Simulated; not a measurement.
# CH16OSi5: the cost of one run

Program: an electronic-structure code, Gaussian basis. Level of theory: PBE0-D4/def2-SVP. These are calculated values, not measurements.

23 further runs of the same task are left out: 2 that didn't finish, 21 set aside as unsound or not needed.

## 1. Starting geometry

The first end: 23 atoms, charge 0, spin multiplicity 1.

Atoms are counted from 1 here; the program's logs count them from 0.

Bond lengths: Si1–O2 1.648 Å, Si1–H9 1.489 Å, Si1–H10 1.479 Å, Si1–H11 1.489 Å, O2–C3 1.411 Å, C3–H12 1.096 Å, C3–H13 1.091 Å, C3–H14 1.095 Å, H4–Si5 1.491 Å, Si5–Si6 2.343 Å, Si5–Si7 2.338 Å, Si5–Si8 2.335 Å, Si6–H15 1.485 Å, Si6–H16 1.491 Å, Si6–H17 1.487 Å, Si7–H18 1.489 Å, Si7–H19 1.489 Å, Si7–H20 1.489 Å and more. Angles: O2–Si1–H9 109.9°, O2–Si1–H10 106.6°, O2–Si1–H11 110.8°, H9–Si1–H10 110.7°, H9–Si1–H11 108.3°, H10–Si1–H11 110.6°, Si1–O2–C3 121.7°, O2–C3–H12 111.4°, O2–C3–H13 108.3°, O2–C3–H14 111.2°, H12–C3–H13 108.5°, H12–C3–H14 108.8°, H13–C3–H14 108.6°, H4–Si5–Si6 110.8°, H4–Si5–Si7 108.3°, H4–Si5–Si8 109.2°, Si6–Si5–Si7 108.8°, Si6–Si5–Si8 111.3° and more.

As a file:

```mol
CH16OSi5
  3D, bonds by distance, orders not assigned

 23 21  0  0  0  0  0  0  0  0999 V2000
   -0.0687    2.9827   -0.8741 Si  0  0
    0.3552    1.4396   -1.2692 O   0  0
    1.4792    1.1632   -2.0759 C   0  0
    1.4620   -1.1288   -0.0194 H   0  0
    0.1294   -1.2641    0.6362 Si  0  0
   -1.5969   -0.9338   -0.9139 Si  0  0
   -0.0442   -3.4270    1.5073 Si  0  0
   -0.0155    0.2569    2.4013 Si  0  0
   -0.2563    3.7890   -2.1123 H   0  0
   -1.3336    2.8906   -0.1130 H   0  0
    0.9905    3.6285   -0.0514 H   0  0
    1.4555    1.7410   -3.0068 H   0  0
    1.4672    0.1016   -2.3268 H   0  0
    2.4112    1.3857   -1.5452 H   0  0
   -2.3195    0.3424   -0.6795 H   0  0
   -2.5847   -2.0412   -0.7662 H   0  0
   -1.0788   -0.9733   -2.3066 H   0  0
   -0.0023   -4.4418    0.4186 H   0  0
    1.0589   -3.7173    2.4639 H   0  0
   -1.3396   -3.5676    2.2269 H   0  0
    0.9735   -0.0723    3.4642 H   0  0
   -1.3788    0.1952    2.9952 H   0  0
    0.2363    1.6509    1.9468 H   0  0
  1  2  8  0
  1  9  8  0
  1 10  8  0
  1 11  8  0
  2  3  8  0
  3 12  8  0
  3 13  8  0
  3 14  8  0
  4  5  8  0
  5  6  8  0
  5  7  8  0
  5  8  8  0
  6 15  8  0
  6 16  8  0
  6 17  8  0
  7 18  8  0
  7 19  8  0
  7 20  8  0
  8 21  8  0
  8 22  8  0
  8 23  8  0
M  END
```

The second end:

```xyz
23
CH16OSi5
Si   -0.0248    2.1329   -0.0013
O     0.9839   -0.0816   -1.8708
C     2.2529    0.0085   -2.4845
H     0.3845   -0.5678   -2.4421
Si   -0.6390    0.0469    0.8655
Si   -2.3213   -0.8572   -0.4731
Si    1.1592   -1.4501    0.8857
Si   -1.4823    0.3014    3.0284
H    -0.6523    2.3782   -1.3259
H    -0.4921    3.2065    0.9230
H     1.4524    2.2502   -0.1181
H     2.8898    0.5839   -1.8132
H     2.2038    0.5294   -3.4467
H     2.7062   -0.9779   -2.6312
H    -3.4976    0.0508   -0.5562
H    -2.7776   -2.1742    0.0498
H    -1.8196   -1.0745   -1.8618
H     0.9965   -2.5099   -0.1455
H     2.4497   -0.7452    0.6659
H     1.2337   -2.1290    2.2118
H    -0.4384    0.8663    3.9272
H    -1.9161   -1.0110    3.5817
H    -2.6512    1.2235    3.0314
```

## 2. The band at PBE0-D4/def2-SVP

neb/in.yaml reads:

```yaml
crystal:
  periodic: [false, false, false]
  atoms:
    - {symbol: Si, position_ang: [-0.068665, 2.982727, -0.874138]}
    - {symbol: O, position_ang: [0.355199, 1.439630, -1.269173]}
    - {symbol: C, position_ang: [1.479181, 1.163186, -2.075872]}
    - {symbol: H, position_ang: [1.461964, -1.128807, -0.019398]}
    - {symbol: Si, position_ang: [0.129402, -1.264102, 0.636176]}
    - {symbol: Si, position_ang: [-1.596858, -0.933805, -0.913850]}
    - {symbol: Si, position_ang: [-0.044195, -3.427036, 1.507270]}
    - {symbol: Si, position_ang: [-0.015524, 0.256915, 2.401349]}
    - {symbol: H, position_ang: [-0.256254, 3.789024, -2.112346]}
    - {symbol: H, position_ang: [-1.333559, 2.890583, -0.113006]}
    - {symbol: H, position_ang: [0.990512, 3.628481, -0.051435]}
    - {symbol: H, position_ang: [1.455482, 1.741043, -3.006783]}
    - {symbol: H, position_ang: [1.467190, 0.101573, -2.326840]}
    - {symbol: H, position_ang: [2.411246, 1.385692, -1.545211]}
    - {symbol: H, position_ang: [-2.319477, 0.342429, -0.679454]}
    - {symbol: H, position_ang: [-2.584688, -2.041246, -0.766160]}
    - {symbol: H, position_ang: [-1.078823, -0.973341, -2.306617]}
    - {symbol: H, position_ang: [-0.002318, -4.441806, 0.418603]}
    - {symbol: H, position_ang: [1.058926, -3.717300, 2.463938]}
    - {symbol: H, position_ang: [-1.339605, -3.567582, 2.226921]}
    - {symbol: H, position_ang: [0.973531, -0.072307, 3.464221]}
    - {symbol: H, position_ang: [-1.378842, 0.195177, 2.995199]}
    - {symbol: H, position_ang: [0.236274, 1.650872, 1.946807]}
basis:
  gaussian: {orbitals: def2-SVP}
hamiltonian: {xc: pbe0, dispersion: d4}
neb:
  images: 5
  climbing: true
  max_iterations: 40
  initial_path: idpp
  final_atoms:
    - {symbol: Si, position_ang: [-0.024802, 2.132888, -0.001275]}
    - {symbol: O, position_ang: [0.983894, -0.081592, -1.870790]}
    - {symbol: C, position_ang: [2.252863, 0.008542, -2.484501]}
    - {symbol: H, position_ang: [0.384478, -0.567807, -2.442116]}
    - {symbol: Si, position_ang: [-0.639042, 0.046851, 0.865537]}
    - {symbol: Si, position_ang: [-2.321343, -0.857250, -0.473129]}
    - {symbol: Si, position_ang: [1.159249, -1.450144, 0.885698]}
    - {symbol: Si, position_ang: [-1.482348, 0.301371, 3.028434]}
    - {symbol: H, position_ang: [-0.652324, 2.378238, -1.325860]}
    - {symbol: H, position_ang: [-0.492063, 3.206508, 0.923028]}
    - {symbol: H, position_ang: [1.452446, 2.250224, -0.118072]}
    - {symbol: H, position_ang: [2.889818, 0.583949, -1.813157]}
    - {symbol: H, position_ang: [2.203781, 0.529377, -3.446656]}
    - {symbol: H, position_ang: [2.706181, -0.977934, -2.631185]}
    - {symbol: H, position_ang: [-3.497636, 0.050769, -0.556218]}
    - {symbol: H, position_ang: [-2.777553, -2.174171, 0.049783]}
    - {symbol: H, position_ang: [-1.819593, -1.074457, -1.861767]}
    - {symbol: H, position_ang: [0.996488, -2.509906, -0.145502]}
    - {symbol: H, position_ang: [2.449656, -0.745236, 0.665871]}
    - {symbol: H, position_ang: [1.233682, -2.129049, 2.211756]}
    - {symbol: H, position_ang: [-0.438396, 0.866349, 3.927160]}
    - {symbol: H, position_ang: [-1.916123, -1.010982, 3.581722]}
    - {symbol: H, position_ang: [-2.651214, 1.223465, 3.031438]}
```

Command:

```bash
$ dft run in.yaml --threads 4 --pin off --events-out ev --progress --plain --max-ram 46080MiB --backend cuda --devices 0, --max-vram 37GiB
```

Q: Estimate wall time and peak memory on 1 × a share of an NVIDIA H100 with 4 threads of AMD EPYC 7R13, shared host.

About 6 min, with a peak of 1.3 GiB on the host.
